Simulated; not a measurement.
# GaGeTe: the cost of one run

Computed with an electronic-structure code (DFT PBEsol, scalar-relativistic, plane waves, PAW, unless a step's input says otherwise).

### Step 1. Starting point

It takes space group P4/nmm (No. 129, tetragonal). The conventional cell has a = 4.738 Å, b = 4.738 Å, c = 7.595 Å, α = 90.00°, β = 90.00°, γ = 90.00°. Around Ga (site symmetry 4mm) lie 5 Te at 3.39 to 3.55 Å and 4 Ge at 3.59 Å. Around Ge (site symmetry -4m2) lie 4 Te at 2.81 Å. Te (site symmetry 4mm) is surrounded by 4 Ge at 2.81 Å and 5 Ga at 3.39 to 3.55 Å.

Coordinates:

```
Ga Ge Te
1.0
     4.73792    0.00000    0.00000
     0.00000    4.73792    0.00000
     0.00000    0.00000    7.59515
Ga Ge Te
2 2 2
Direct
  0.50000 0.00000 0.64530
  0.00000 0.50000 0.35470
  0.00000 0.00000 0.00000
  0.50000 0.50000 0.00000
  0.50000 0.00000 0.19960
  0.00000 0.50000 0.80040
```

(A quick probe on a coarse mesh, which set the mesh and smearing, is not shown.)

### Step 3. Coarse relaxation

The input, input.yaml:

```yaml
crystal:
  lattice:
    - [4.7379198676, 0.0, 0.0]
    - [0.0, 4.7379198676, 0.0]
    - [0.0, 0.0, 7.595146726]
  atoms:
    - { symbol: Ga, position: [0.5, 0.0, 0.6453] }
    - { symbol: Ga, position: [0.0, 0.5, 0.3547] }
    - { symbol: Ge, position: [0.0, 0.0, 0.0] }
    - { symbol: Ge, position: [0.5, 0.5, 0.0] }
    - { symbol: Te, position: [0.5, 0.0, 0.1996] }
    - { symbol: Te, position: [0.0, 0.5, 0.8004] }
basis:
  ecutwfc: 420
kpoints:
  mp_grid: { grid: [4, 4, 2] }
hamiltonian:
  xc: pbesol
scf:
  occupations: { method: gaussian, width: 0.1 }
  lower_state_search: "off"
output:
  forces: true
  stress: true
  eigenvalues: true
relax:
  adjacent_minimum: "off"
  f_tol: 0.04
  max_steps: 70
  cell: { stress_tol: 0.4 }
```

The run is started by

```
> dft run input.yaml --threads 1 --pin off --max-ram 2560MiB --backend cpu --events-out ev --progress --plain --runs-dir out
```

**Question.** How long does this run take on 1 thread of Arm Neoverse V1, shared host, and how much memory does it need?

About 73 s, with a peak of 0.47 GiB.
